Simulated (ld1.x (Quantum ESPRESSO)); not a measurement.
# A TM potential for sulfur, from input to tests

Aim: build the potential from the settings below, then test how well it stands in for the atom: other configurations, scattering, ghost states and the plane-wave cutoff that it needs.

The numbers are computed with ld1.x (Quantum ESPRESSO) 7.5 (PBEsol, scalar-relativistic, spin-unpolarised reference atom).

## 1. The atom and the settings

The settings as typed:

```
element                 : sulfur (S, Z = 16)
type                    : norm-conserving Troullier–Martins (Kleinman–Bylander form)
frozen core             : [Ne]
valence charge          : 6
reference configuration : 3s2 3p4
partial waves           : 3s (bound): rc 1.05 bohr; 3p (bound): rc 1.70 bohr; 3d channel at 0.5 Ry: rc 1.80 bohr
local potential         : all-electron potential smoothed inside 1.20 bohr (lloc = -1)
core correction         : a·sin(br)/r model core inside 0.55 bohr
```

The outer shells as boxes (Hund's rule for the drawing; the calculation is spin-unpolarised):

```
[Ne] core
3s [↑↓]
3p [↑↓][↑ ][↑ ]
```

## 2. The generation run

Input file S.in:

```
 &input
   title='S', zed=16., rel=1, dft='PBESOL', iswitch=3,
   config='[Ne] 3s2 3p4 3d-2',
   nld=3, rlderiv=1.95, eminld=-3.0, emaxld=5.0, deld=0.02
 /
 &inputp
   pseudotype=2, tm=.true., lloc=-1, rcloc=1.20,
   nlcc=.true., rcore=0.55,
   file_pseudopw='S.UPF', file_wfcaegen='ae.wfc', file_wfcncgen='nc.wfc', file_beta='beta', file_chi='chi'
 /
3
3S  1  0   2.00   0.00  1.05  1.05  0.0
3P  2  1   4.00   0.00  1.70  1.70  0.0
3D  3  2  -2.00   0.50  1.80  1.80  0.0
 &test
   configts(1)='3s2 3p4'
 /
```

On the command line:

```console
$ ld1.x < S.in > S.out
```

The output, S.out (without the banner and most projector matrices):

```text
     Program LD1 v.7.5
     --------------------------- All-electron run ----------------------------

     S
     scalar relativistic calculation

     atomic number is 16.00
     dft =PBESOL   lsd =0 sic =0 latt =0  beta=0.20 tr2=1.0E-14
     Exchange-correlation= PBESOL
                           (   1   4  10   8   0   0   0)
     mesh =1151 r(mesh) =  99.72449 a.u. xmin = -7.00 dx = 0.01250
     1 Ry =  13.60569312 eV, c = 137.03599908

     n l     nl                  e(Ry)          e(Ha)          e(eV)
     1 0     1S 1( 2.00)      -176.5249       -88.2625     -2401.7438
     2 0     2S 1( 2.00)       -15.5260        -7.7630      -211.2416
     2 1     2P 1( 6.00)       -11.4892        -5.7446      -156.3181
     3 0     3S 1( 2.00)        -1.2637        -0.6319       -17.1941
     3 1     3P 1( 4.00)        -0.5129        -0.2564        -6.9783

     final scf error:  7.7E-15 reached in  23 iterations

     Etot =    -796.812305 Ry,    -398.406152 Ha,  -10841.183695 eV

     Ekin =     799.688449 Ry,     399.844224 Ha,   10880.315627 eV
     Encl =   -1901.229872 Ry,    -950.614936 Ha,  -25867.550195 eV
     Eh   =     354.340508 Ry,     177.170254 Ha,    4821.048206 eV
     Exc  =     -49.611389 Ry,     -24.805694 Ha,    -674.997333 eV

     normalization and overlap integrals

     s(1S/1S) =  1.000000  <r> =   0.0970  <r2> =    0.0127  r(max) =   0.0633
     s(2S/2S) =  1.000000  <r> =   0.4797  <r2> =    0.2739  r(max) =   0.3877
     s(2P/2P) =  1.000000  <r> =   0.4429  <r2> =    0.2454  r(max) =   0.3254
     s(3S/3S) =  1.000000  <r> =   1.6958  <r2> =    3.3492  r(max) =   1.4048
     s(3P/3P) =  1.000000  <r> =   2.0704  <r2> =    5.1661  r(max) =   1.6119

     ------------------------ End of All-electron run ------------------------

     --------------------- Generating NC pseudopotential ---------------------

      Generating local potential from pseudized AE potential:
      Matching radius rcloc =   1.2000

      Local pseudo, rcloc= 1.194 Estimated cut-off energy=    16.91 Ry

      Computing core charge for nlcc:

       r > 0.55 : true rho core
       r < 0.55 : rho core = a sin(br)/r    a=  30.89  b=   4.46

      Integrated core pseudo-charge :   6.14

      Wfc   3S  rcut= 1.054  Using Troullier-Martins method

      Wfc   3P  rcut= 1.695  Using Troullier-Martins method

      Wfc   3D  rcut= 1.781  Using Troullier-Martins method

     ------------------- End of pseudopotential generation -------------------

     [... the all-electron block is printed once more ...]


     Computing logarithmic derivative in   1.95655
     Computing logarithmic derivative in   1.95655
     Computing the partial wave expansion
     R is outside the sphere for l=    0 j= 0.00
     R is outside the sphere for l=    1 j= 0.00
     R is outside the sphere for l=    2 j= 0.00

     ---------------------- Testing the pseudopotential ----------------------

     S
     scalar relativistic calculation

     atomic number is 16.00   valence charge is  6.00
     dft =PBESOL   lsd =0 sic =0 latt =0  beta=0.20 tr2=1.0E-14
     mesh =1151 r(mesh) =  99.72449 xmin = -7.00 dx = 0.01250

     n l     nl             e AE (Ry)        e PS (Ry)    De AE-PS (Ry)
     1 0     3S   1( 2.00)       -1.26374       -1.26373       -0.00001
     2 1     3P   1( 4.00)       -0.51289       -0.51290        0.00000

     eps = 1.5E-16  iter =  4

     Etot =    -796.812305 Ry,    -398.406152 Ha,  -10841.183695 eV
     Etotps =   -35.266517 Ry,     -17.633259 Ha,    -479.825412 eV

     Ekin =       7.315010 Ry,       3.657505 Ha,      99.525787 eV
     Encl =     -43.661903 Ry,     -21.830951 Ha,    -594.050451 eV
     Ehrt =      16.776610 Ry,       8.388305 Ha,     228.257408 eV
     Ecxc =     -19.654238 Ry,      -9.827119 Ha,    -267.409528 eV
     (Ecc =     -15.046673 Ry,      -7.523336 Ha,    -204.720410 eV)
     Epseu=       3.958003 Ry,       1.979001 Ha,      53.851372 eV

     ---------------------- End of pseudopotential test ----------------------
```

It took 0.75 s on 1 thread of Neoverse-V2, shared host. (Generation and the later configuration tests together.)

Partial waves on a coarse radial grid (AE all-electron, PS pseudo):

| r (bohr) | 3p AE | 3p PS |
| --- | --- | --- |
| 0.090 | -0.1415 | 0.0059 |
| 0.180 | -0.2887 | 0.0236 |
| 0.270 | -0.3306 | 0.0525 |
| 0.360 | -0.2840 | 0.0918 |
| 0.450 | -0.1838 | 0.1404 |
| 0.540 | -0.0582 | 0.1968 |
| 0.630 | 0.0738 | 0.2592 |
| 0.720 | 0.2006 | 0.3257 |
| 0.810 | 0.3157 | 0.3937 |
| 0.900 | 0.4163 | 0.4607 |
| 0.990 | 0.5016 | 0.5239 |
| 1.080 | 0.5715 | 0.5810 |
| 1.170 | 0.6267 | 0.6298 |
| 1.260 | 0.6684 | 0.6689 |
| 1.350 | 0.6980 | 0.6979 |
| 1.440 | 0.7170 | 0.7169 |
| 1.530 | 0.7270 | 0.7270 |
| 1.620 | 0.7293 | 0.7293 |
| 1.710 | 0.7253 | 0.7253 |
| 1.800 | 0.7161 | 0.7161 |
| 1.890 | 0.7028 | 0.7028 |
| 1.980 | 0.6861 | 0.6861 |
| 2.070 | 0.6670 | 0.6670 |
| 2.160 | 0.6459 | 0.6459 |
| 2.250 | 0.6234 | 0.6234 |
| 2.340 | 0.6000 | 0.6000 |

## 3. Testing the new file in other configurations

Input file S.test.in:

```
 &input
   title='S', zed=16., rel=1, dft='PBESOL', iswitch=2,
   config='[Ne] 3s2 3p4 3d-2'
 /
 &test
   file_pseudo='S.UPF', nconf=8,
   configts(1)='3s2 3p4',
   configts(2)='3s2 3p3',
   configts(3)='3s2 3p2',
   configts(4)='3s2 3p1',
   configts(5)='3s2 3p3.5',
   configts(6)='3s1 3p5',
   configts(7)='3s1 3p4',
   configts(8)='3s0 3p6'
 /
```

On the command line:

```console
$ ld1.x < S.test.in > S.test.out
```

S.test.out, the pseudopotential blocks:

```text
     ---------------------- Testing the pseudopotential ----------------------

     S
     scalar relativistic calculation

     atomic number is 16.00   valence charge is  6.00
     dft =PBESOL   lsd =0 sic =0 latt =0  beta=0.20 tr2=1.0E-14
     mesh =1151 r(mesh) =  99.72449 xmin = -7.00 dx = 0.01250

     n l     nl             e AE (Ry)        e PS (Ry)    De AE-PS (Ry)
     1 0     3S   1( 2.00)       -1.26374       -1.26373       -0.00001
     2 1     3P   1( 4.00)       -0.51289       -0.51290        0.00000

     eps = 7.6E-15  iter =  5

     Etot =    -796.812305 Ry,    -398.406152 Ha,  -10841.183695 eV
     Etotps =   -35.266517 Ry,     -17.633259 Ha,    -479.825412 eV

     Ekin =       7.315010 Ry,       3.657505 Ha,      99.525783 eV
     Encl =     -43.661902 Ry,     -21.830951 Ha,    -594.050442 eV
     Ehrt =      16.776610 Ry,       8.388305 Ha,     228.257404 eV
     Ecxc =     -19.654238 Ry,      -9.827119 Ha,    -267.409527 eV
     (Ecc =     -15.046673 Ry,      -7.523336 Ha,    -204.720410 eV)
     Epseu=       3.958003 Ry,       1.979001 Ha,      53.851370 eV

     ---------------------- End of pseudopotential test ----------------------

     ---------------------- Testing the pseudopotential ----------------------

     S
     [...]
     n l     nl             e AE (Ry)        e PS (Ry)    De AE-PS (Ry)
     1 0     3S   1( 2.00)       -2.02549       -2.02397       -0.00152
     2 1     3P   1( 3.00)       -1.23152       -1.23040       -0.00112

     eps = 6.3E-15  iter = 11

     Etot =    -795.949928 Ry,    -397.974964 Ha,  -10829.450459 eV
     Etotps =   -34.404512 Ry,     -17.202256 Ha,    -468.097234 eV
     dEtot_ae =       0.862377 Ry
     dEtot_ps =       0.862005 Ry,   Delta E=       0.000372 Ry

     [...]
     ---------------------- End of pseudopotential test ----------------------

     ---------------------- Testing the pseudopotential ----------------------

     S
     [...]
     n l     nl             e AE (Ry)        e PS (Ry)    De AE-PS (Ry)
     1 0     3S   1( 2.00)       -2.88994       -2.88514       -0.00480
     2 1     3P   1( 2.00)       -2.05324       -2.04901       -0.00423

     eps = 5.6E-16  iter =  9

     Etot =    -794.315237 Ry,    -397.157619 Ha,  -10807.209364 eV
     Etotps =   -32.772184 Ry,     -16.386092 Ha,    -445.888272 eV
     dEtot_ae =       2.497067 Ry
     dEtot_ps =       2.494334 Ry,   Delta E=       0.002734 Ry

     [...]
     ---------------------- End of pseudopotential test ----------------------

     ---------------------- Testing the pseudopotential ----------------------

     S
     [...]
     n l     nl             e AE (Ry)        e PS (Ry)    De AE-PS (Ry)
     1 0     3S   1( 2.00)       -3.83436       -3.82408       -0.01028  !
     2 1     3P   1( 1.00)       -2.95719       -2.94689       -0.01030  !

     eps = 6.4E-15  iter =  7

     Etot =    -791.816308 Ry,    -395.908154 Ha,  -10773.209701 eV
     Etotps =   -30.280077 Ry,     -15.140039 Ha,    -411.981438 eV
     dEtot_ae =       4.995996 Ry
     dEtot_ps =       4.986440 Ry,   Delta E=       0.009556 Ry

     [...]
     ---------------------- End of pseudopotential test ----------------------

     ---------------------- Testing the pseudopotential ----------------------

     S
     [...]
     n l     nl             e AE (Ry)        e PS (Ry)    De AE-PS (Ry)
     1 0     3S   1( 2.00)       -1.62982       -1.62925       -0.00058
     2 1     3P   1( 3.50)       -0.85756       -0.85719       -0.00037

     eps = 1.7E-15  iter = 13

     Etot =    -796.471035 Ry,    -398.235518 Ha,  -10836.540485 eV
     Etotps =   -34.925302 Ry,     -17.462651 Ha,    -475.182939 eV
     dEtot_ae =       0.341270 Ry
     dEtot_ps =       0.341215 Ry,   Delta E=       0.000054 Ry

     [...]
     ---------------------- End of pseudopotential test ----------------------

     ---------------------- Testing the pseudopotential ----------------------

     S
     [...]
     n l     nl             e AE (Ry)        e PS (Ry)    De AE-PS (Ry)
     1 0     3S   1( 1.00)       -1.31351       -1.31372        0.00021
     2 1     3P   1( 5.00)       -0.55342       -0.55313       -0.00028

     eps = 3.6E-15  iter =  9

     Etot =    -796.056770 Ry,    -398.028385 Ha,  -10830.904127 eV
     Etotps =   -34.510752 Ry,     -17.255376 Ha,    -469.542697 eV
     dEtot_ae =       0.755534 Ry
     dEtot_ps =       0.755766 Ry,   Delta E=      -0.000231 Ry

     [...]
     ---------------------- End of pseudopotential test ----------------------

     ---------------------- Testing the pseudopotential ----------------------

     S
     [...]
     n l     nl             e AE (Ry)        e PS (Ry)    De AE-PS (Ry)
     1 0     3S   1( 1.00)       -2.07407       -2.07309       -0.00097
     2 1     3P   1( 4.00)       -1.27364       -1.27232       -0.00132

     eps = 5.6E-15  iter = 12

     Etot =    -795.152700 Ry,    -397.576350 Ha,  -10818.603624 eV
     Etotps =   -33.607323 Ry,     -16.803662 Ha,    -457.250928 eV
     dEtot_ae =       1.659605 Ry
     dEtot_ps =       1.659194 Ry,   Delta E=       0.000411 Ry

     [...]
     ---------------------- End of pseudopotential test ----------------------

     ---------------------- Testing the pseudopotential ----------------------

     S
     [...]
     n l     nl             e AE (Ry)        e PS (Ry)    De AE-PS (Ry)
     1 0     3S   1( 0.00)       -1.35969       -1.36058        0.00089
     2 1     3P   1( 6.00)       -0.59120       -0.59080       -0.00040

     eps = 2.0E-15  iter = 10

     Etot =    -795.292426 Ry,    -397.646213 Ha,  -10820.504693 eV
     Etotps =   -33.745533 Ry,     -16.872766 Ha,    -459.131359 eV
     dEtot_ae =       1.519879 Ry
     dEtot_ps =       1.520985 Ry,   Delta E=      -0.001106 Ry

     [...]
     ---------------------- End of pseudopotential test ----------------------
```

Energies count from the reference configuration 3s2 3p4; the error is all-electron less pseudo.

| valence configuration | charge | ΔE all-electron (eV) | error AE − PS (meV) |
| --- | --- | --- | --- |
| 3s2 3p3 | +1 | 11.733 | +5.1 |
| 3s2 3p2 | +2 | 33.974 | +37 |
| 3s2 3p1 | +3 | 67.974 | +130 |
| 3s2 3p3.5 | +0.5 | 4.643 | +0.7 |
| 3s1 3p5 | 0 | 10.280 | -3.1 |
| 3s1 3p4 | +1 | 22.580 | +5.6 |
| 3s0 3p6 | 0 | 20.679 | -15 |

## 4. Scattering by logarithmic derivatives

Taken from the files of the generation run. The phase is arctan(r·u′/u) with u = r·R, unwrapped, with energies in Ry. A pole is an energy at which the radial function vanishes at the test radius. The pseudo phase is shifted by a multiple of π to meet the all-electron one at the reference energy. Levels narrower than the energy grid can be missing from the poles. The last column is the largest difference on the grid between −1 and +1 Ry.

| channel | radius (bohr) | reference (Ry) | poles AE | poles PS | window around the reference with phases within 0.05 rad (Ry) | largest difference near zero (rad) |
| --- | --- | --- | --- | --- | --- | --- |
| s | 1.96 | -1.26 | 0.66 | 0.53, 3.86 | below 1.5 | 0.022 |
| p | 1.96 | -0.51 | 1.83 | 1.76 | below 4.1 | 0.004 |
| d | 1.96 | 0.50 | 3.09 | 3.14 | the whole range | 0.001 |

Phases (rad) along the scan:

| E (Ry) | s AE | s PS | p AE | p PS |
| --- | --- | --- | --- | --- |
| -3.00 | 1.039 | 1.035 | 1.185 | 1.184 |
| -2.52 | 0.856 | 0.850 | 1.122 | 1.120 |
| -2.04 | 0.438 | 0.430 | 1.021 | 1.019 |
| -1.56 | -0.410 | -0.412 | 0.836 | 0.834 |
| -1.08 | -1.047 | -1.048 | 0.437 | 0.435 |
| -0.60 | -1.318 | -1.321 | -0.341 | -0.341 |
| -0.12 | -1.452 | -1.459 | -0.979 | -0.980 |
| 0.36 | -1.534 | -1.546 | -1.271 | -1.273 |
| 0.84 | -1.591 | -1.613 | -1.417 | -1.421 |
| 1.32 | -1.636 | -1.675 | -1.506 | -1.512 |
| 1.80 | -1.675 | -1.752 | -1.568 | -1.576 |
| 2.28 | -1.713 | -1.905 | -1.616 | -1.627 |
| 2.76 | -1.751 | -2.903 | -1.658 | -1.674 |
| 3.24 | -1.794 | -4.492 | -1.697 | -1.720 |
| 3.72 | -1.846 | -4.684 | -1.738 | -1.773 |
| 4.20 | -1.914 | -4.763 | -1.783 | -1.839 |
| 4.68 | -2.009 | -4.817 | -1.838 | -1.934 |

## 5. Cutoff and ghost test in a Bessel basis

This step uses the generator's waves and projectors in a separate script. Basis: spherical Bessel functions vanishing at 20 bohr, q² up to the cutoff; potential fixed at the reference.

All-electron valence levels (Ry): 3s -1.2637, 3p -0.5129. The lowest levels of each channel (Ry) by cutoff; the last column sums, over occupied levels, occupation times the distance from the level at 400 Ry. A positive value at high cutoff is not a bound level.

| cutoff (Ry) | s #1 | p #1 | d #1 | f #1 | Σ f·Δε (mRy) |
| --- | --- | --- | --- | --- | --- |
| 8 | -1.0940 | -0.4936 | 0.0714 | 0.1175 | 416.5 |
| 18 | -1.1973 | -0.5115 | 0.0712 | 0.1175 | 138.2 |
| 30 | -1.2026 | -0.5127 | 0.0711 | 0.1175 | 123.1 |
| 50 | -1.2430 | -0.5129 | 0.0711 | 0.1175 | 41.5 |
| 70 | -1.2588 | -0.5129 | 0.0711 | 0.1175 | 9.8 |
| 110 | -1.2610 | -0.5129 | 0.0711 | 0.1175 | 5.3 |
| 160 | -1.2631 | -0.5129 | 0.0711 | 0.1175 | 1.3 |
| 200 | -1.2634 | -0.5129 | 0.0711 | 0.1175 | 0.6 |
| 260 | -1.2636 | -0.5129 | 0.0711 | 0.1175 | 0.3 |
| 400 | -1.2637 | -0.5129 | 0.0711 | 0.1175 | 0.0 |

The sum stays within 10 mRy from 70 Ry and within 1 mRy from 200 Ry. The sum leaves out empty levels, which can need more. Ghost test: no level below the all-electron spectrum of its channel (s, p, d, f tested).

## 6. What came out

| quantity | value |
| --- | --- |
| cutoffs for 10 and 1 mRy, occupied levels | 70 Ry and 200 Ry |
| bound ghosts | none found |
| largest test error (AE − PS) | +130 meV, for 3s2 3p1 |
| largest phase difference near zero energy, channels read | 0.022 rad |

In words: The worst unpolarised test, 3s2 3p1, is off by 130 meV on 68.0 eV; by total energies transferability rates as fair for so large an energy. That test lies far up in energy; among those under 40 eV, nearer to bonding, the largest error is 37 meV. The potential is of middling hardness: the looser tolerance needs 70 Ry. The tighter tolerance needs 200 Ry, and converged work needs a cutoff nearer that. The slowest occupied level is 3s: taken alone it needs 140 Ry to come within 1 mRy, against 25 Ry for 3p. The Bessel-basis test finds no level below the valence levels. Near zero energy the phases of the channels with partial waves agree within 0.022 rad.
